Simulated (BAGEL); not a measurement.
# triplet [BCOF2]+ at 4 levels

Wanted: a comparison of 4 runs (UHF/STO-3G, ROHF/6-31G*, ROHF/aug-cc-pVDZ, UHF/aug-cc-pVDZ) of triplet [BCOF2]+. 

The results are computed with BAGEL 1.2.2.

3 further runs of the same task are left out: 2 that didn't finish, 1 set aside as unsound or not needed.

**1. The molecule**

[BCOF2]+: 5 atoms, total charge +1, spin state triplet. As SMILES of the parent species, `[O+]#CB(F)F`. Geometry: relaxed at GFN2-xTB. That shape belongs to the parent species and isn't relaxed for this state.

Bond lengths: O1–C2 1.098 Å, C2–B3 1.658 Å, B3–F4 1.273 Å, B3–F5 1.273 Å. Angles: O1–C2–B3 179.5°, C2–B3–F4 117.1°, C2–B3–F5 116.7°, F4–B3–F5 126.1°.

**2. The energy at UHF/STO-3G (density fitting with qzvpp-jkfit) (run 1)**

job.json

```json
{ "bagel" : [

{
  "title" : "molecule",
  "basis" : "sto-3g",
  "df_basis" : "qzvpp-jkfit",
  "angstrom" : true,
  "geometry" : [
    { "atom" : "O", "xyz" : [       0.938200,      -1.316780,       1.346110 ] },
    { "atom" : "C", "xyz" : [       0.445030,      -0.634620,       0.641090 ] },
    { "atom" : "B", "xyz" : [      -0.290580,       0.407260,      -0.418110 ] },
    { "atom" : "F", "xyz" : [      -1.345400,      -0.004890,      -0.999910 ] },
    { "atom" : "F", "xyz" : [       0.252750,       1.549030,      -0.569190 ] }
  ]
},

{ "title" : "uhf", "charge" : 1, "nopen" : 2 },

{ "title" : "print", "file" : "orbitals.molden", "orbitals" : true }

]}
```

Run with:

```sh
$ BAGEL_NUM_THREADS=1 BAGEL job.json > job.out
```

Standard output:

```text
* using 1 threads per process

  ===============================================================
  ===============================================================

  *** Geometry ***

  { "atom" : "O", "xyz" : [      1.772941,     -2.488354,      2.543779 ] },
  { "atom" : "C", "xyz" : [      0.840985,     -1.199258,      1.211485 ] },
  { "atom" : "B", "xyz" : [     -0.549117,      0.769610,     -0.790113 ] },
  { "atom" : "F", "xyz" : [     -2.542438,     -0.009241,     -1.889556 ] },
  { "atom" : "F", "xyz" : [      0.477628,      2.927242,     -1.075613 ] },

  Number of auxiliary basis functions:      381

  Since a DF basis is specified, we compute 2- and 3-index integrals:
    o Being stored without compression. Storage requirement is 0.002 GB

  Number of basis functions:       25
  Number of electrons      :       37

    * METHOD: MOLECULE                             0.27

  *** Open-shell HF ***

  === Nuclear Repulsion ===
   141.1179752817

      * DIIS with orbital gradients will be used.

  === UHF iteration (sto-3g) ===
      0       -331.10795221          0.05409698           0.05
      1       -331.21018752          0.03609559           0.05
      2       -331.23990103          0.02690932           0.05
      3       -331.26685143          0.00358170           0.05
      4       -331.27098197          0.00251136           0.04
      5       -331.27335106          0.00095811           0.04
      6       -331.27387261          0.00065491           0.05
      7       -331.27427009          0.00045040           0.05
      8       -331.27466750          0.00034499           0.05
      9       -331.27479645          0.00030614           0.05
     10       -331.27478494          0.00029730           0.04
     11       -331.27475744          0.00022797           0.04
     12       -331.27478462          0.00015269           0.04
     13       -331.27481727          0.00010487           0.04
     14       -331.27485325          0.00007604           0.05
     15       -331.27488715          0.00005904           0.05
[... 67 lines of this table left out ...]
     83       -331.27494457          0.00000003           0.05
     84       -331.27494457          0.00000003           0.05
     85       -331.27494457          0.00000003           0.05
     86       -331.27494457          0.00000002           0.05
     87       -331.27494457          0.00000002           0.04
     88       -331.27494457          0.00000002           0.04
     89       -331.27494457          0.00000001           0.04
     90       -331.27494457          0.00000001           0.04
    * SCF iteration converged.

    * S^2 (UHF) is 2.0927

    * Permanent dipole moment:
           (    0.371855,    -0.511319,     0.532271) a.u.

    * METHOD: UHF                                  4.37

    * METHOD: PRINT                                0.00

  ===============================================================
```

Wall time 5.1 s (1 thread of Intel Xeon at 2.50GHz (Skylake/Cascade Lake), shared host).

**3. The energy at ROHF/6-31G(d) (density fitting with qzvpp-jkfit, spherical functions) (run 2)**

input.json

```json
{ "bagel" : [

{
  "title" : "molecule",
  "basis" : "6-31gs.json",
  "df_basis" : "qzvpp-jkfit",
  "angstrom" : "true",
  "geometry" : [
    { "atom" : "O", "xyz" : [    0.938200,   -1.316780,    1.346110 ] },
    { "atom" : "C", "xyz" : [    0.445030,   -0.634620,    0.641090 ] },
    { "atom" : "B", "xyz" : [   -0.290580,    0.407260,   -0.418110 ] },
    { "atom" : "F", "xyz" : [   -1.345400,   -0.004890,   -0.999910 ] },
    { "atom" : "F", "xyz" : [    0.252750,    1.549030,   -0.569190 ] }
  ]
},
{
  "title" : "rohf",
  "charge" : 1,
  "nopen" : 2
},
{
  "title" : "print",
  "file" : "orbitals.molden",
  "orbitals" : "true"
}

]}
```

The basis set 6-31G* is read from a file made from the Basis Set Exchange's data (not shown).

Run with:

```sh
$ BAGEL_NUM_THREADS=1 BAGEL input.json > input.out
```

Standard output:

```text
* using 1 threads per process

  ===============================================================
  ===============================================================

  *** Geometry ***

  { "atom" : "O", "xyz" : [      1.772941,     -2.488354,      2.543779 ] },
  { "atom" : "C", "xyz" : [      0.840985,     -1.199258,      1.211485 ] },
  { "atom" : "B", "xyz" : [     -0.549117,      0.769610,     -0.790113 ] },
  { "atom" : "F", "xyz" : [     -2.542438,     -0.009241,     -1.889556 ] },
  { "atom" : "F", "xyz" : [      0.477628,      2.927242,     -1.075613 ] },

  Number of auxiliary basis functions:      381

  Since a DF basis is specified, we compute 2- and 3-index integrals:
    o Being stored without compression. Storage requirement is 0.015 GB

  Number of basis functions:       70
  Number of electrons      :       37

    * METHOD: MOLECULE                             0.38

  *** Open-shell HF ***

  === Nuclear Repulsion ===
   141.1179752817

      * DIIS with orbital gradients will be used.

  === ROHF iteration (6-31gs.json) ===
      0       -335.48753613          0.05592914           0.14
      1       -335.57389720          0.05020315           0.18
      2       -335.61546158          0.04416502           0.14
      3       -335.75479307          0.00346549           0.14
      4       -335.75679873          0.00287731           0.15
      5       -335.75890145          0.00212380           0.14
      6       -335.76253807          0.00105783           0.18
      7       -335.76367630          0.00055547           0.15
      8       -335.76390049          0.00050687           0.16
      9       -335.76391310          0.00013795           0.16
     10       -335.76397807          0.00011327           0.14
     11       -335.76396596          0.00002285           0.17
     12       -335.76397398          0.00001344           0.19
     13       -335.76397484          0.00000650           0.18
     14       -335.76397470          0.00000370           0.14
     15       -335.76397418          0.00000188           0.15
     16       -335.76397359          0.00000116           0.16
     17       -335.76397325          0.00000095           0.15
     18       -335.76397319          0.00000085           0.18
     19       -335.76397318          0.00000078           0.17
     20       -335.76397317          0.00000072           0.16
     21       -335.76397316          0.00000065           0.16
     22       -335.76397316          0.00000062           0.17
     23       -335.76397315          0.00000046           0.16
     24       -335.76397316          0.00000069           0.16
     25       -335.76397314          0.00000022           0.16
     26       -335.76397314          0.00000017           0.17
     27       -335.76397314          0.00000012           0.21
     28       -335.76397314          0.00000009           0.19
     29       -335.76397314          0.00000008           0.19
     30       -335.76397315          0.00000007           0.14
     31       -335.76397315          0.00000006           0.14
     32       -335.76397315          0.00000005           0.12
     33       -335.76397315          0.00000004           0.13
     34       -335.76397315          0.00000002           0.15
     35       -335.76397315          0.00000002           0.14
     36       -335.76397315          0.00000001           0.14
     37       -335.76397315          0.00000001           0.13
     38       -335.76397315          0.00000001           0.14
     39       -335.76397315          0.00000001           0.13
     40       -335.76397315          0.00000001           0.16
    * SCF iteration converged.

    * S^2 (ROHF) is 2.0000

    * Permanent dipole moment:
           (   -0.008879,     0.031762,    -0.012943) a.u.

    * METHOD: ROHF                                 6.76

    * METHOD: PRINT                                0.01

  ===============================================================
```

Wall time 7.8 s (1 thread of Intel Xeon at 2.50GHz (Skylake/Cascade Lake), shared host).

Run 3 isn't shown in full; the table further down has it.

**4. A single-point energy at UHF/aug-cc-pVDZ (density fitting with qzvpp-jkfit) (run 4)**

job.json

```json
{ "bagel" : [

{
  "title" : "molecule",
  "basis" : "aug-cc-pvdz.json",
  "df_basis" : "qzvpp-jkfit",
  "angstrom" : true,
  "geometry" : [
    { "atom" : "O", "xyz" : [    0.938200,   -1.316780,    1.346110 ] },
    { "atom" : "C", "xyz" : [    0.445030,   -0.634620,    0.641090 ] },
    { "atom" : "B", "xyz" : [   -0.290580,    0.407260,   -0.418110 ] },
    { "atom" : "F", "xyz" : [   -1.345400,   -0.004890,   -0.999910 ] },
    { "atom" : "F", "xyz" : [    0.252750,    1.549030,   -0.569190 ] }
  ]
},
{ "title" : "uhf", "charge" : 1, "nopen" : 2 },
{ "title" : "print", "file" : "orbitals.molden", "orbitals" : true }

]}
```

The basis set aug-cc-pVDZ is read from a file made from the Basis Set Exchange's data (not shown).

Run with:

```sh
$ BAGEL_NUM_THREADS=1 BAGEL job.json > job.out
```

Standard output:

```text
* using 1 threads per process

  ===============================================================
  ===============================================================

  *** Geometry ***

  { "atom" : "O", "xyz" : [      1.772941,     -2.488354,      2.543779 ] },
  { "atom" : "C", "xyz" : [      0.840985,     -1.199258,      1.211485 ] },
  { "atom" : "B", "xyz" : [     -0.549117,      0.769610,     -0.790113 ] },
  { "atom" : "F", "xyz" : [     -2.542438,     -0.009241,     -1.889556 ] },
  { "atom" : "F", "xyz" : [      0.477628,      2.927242,     -1.075613 ] },

  Number of auxiliary basis functions:      381

  Since a DF basis is specified, we compute 2- and 3-index integrals:
    o Being stored without compression. Storage requirement is 0.040 GB

  Number of basis functions:      115
  Number of electrons      :       37

    * METHOD: MOLECULE                             0.65

  *** Open-shell HF ***

  === Nuclear Repulsion ===
   141.1179752817

      * DIIS with orbital gradients will be used.

  === UHF iteration (aug-cc-pvdz.json) ===
      0       -335.46666643          0.03267739           0.26
      1       -335.62318775          0.02997297           0.31
      2       -335.71333754          0.01926381           0.28
      3       -335.79775695          0.00208042           0.32
      4       -335.80214744          0.00192350           0.36
      5       -335.80367034          0.00159337           0.28
      6       -335.80873765          0.00134997           0.25
      7       -335.81253034          0.00078930           0.27
      8       -335.81458064          0.00040566           0.26
      9       -335.81466599          0.00076109           0.27
     10       -335.81512832          0.00031248           0.26
     11       -335.81544513          0.00025004           0.26
     12       -335.81572863          0.00009601           0.27
     13       -335.81584408          0.00007538           0.25
     14       -335.81592625          0.00006236           0.27
     15       -335.81598290          0.00005357           0.33
[... 30 lines of this table left out ...]
     46       -335.81605300          0.00000006           0.28
     47       -335.81605300          0.00000004           0.27
     48       -335.81605300          0.00000004           0.28
     49       -335.81605300          0.00000003           0.22
     50       -335.81605300          0.00000002           0.25
     51       -335.81605300          0.00000002           0.29
     52       -335.81605300          0.00000001           0.32
     53       -335.81605300          0.00000001           0.27
    * SCF iteration converged.

    * S^2 (UHF) is 2.0838

    * Permanent dipole moment:
           (    0.032573,    -0.049999,     0.055399) a.u.

    * METHOD: UHF                                 15.51

    * METHOD: PRINT                                0.03

  ===============================================================
```

Run time: 17 s. Hardware: 1 thread of Intel Xeon at 2.50GHz (Skylake/Cascade Lake), shared host.

**5. Overview of the runs**

```tsv
run	level	energy (Eh)	⟨S²⟩	wall time
1	UHF/STO-3G (density fitting with qzvpp-jkfit)	-331.274945	2.093	5.1 s
2	ROHF/6-31G* (density fitting with qzvpp-jkfit, spherical functions)	-335.763973	2.000	7.8 s
3	ROHF/aug-cc-pVDZ (density fitting with qzvpp-jkfit)	-335.803842	2.000	12 s
4	UHF/aug-cc-pVDZ (density fitting with qzvpp-jkfit)	-335.816053	2.084	17 s
```

**6. Outcome**

```
           quantity          value
run 4: total energy  -335.81605 Eh
        run 4: ⟨S²⟩          2.084
```

In words: In run 1 the basis is minimal, so the values are rough. All runs together took 42 s, the longest 17 s.
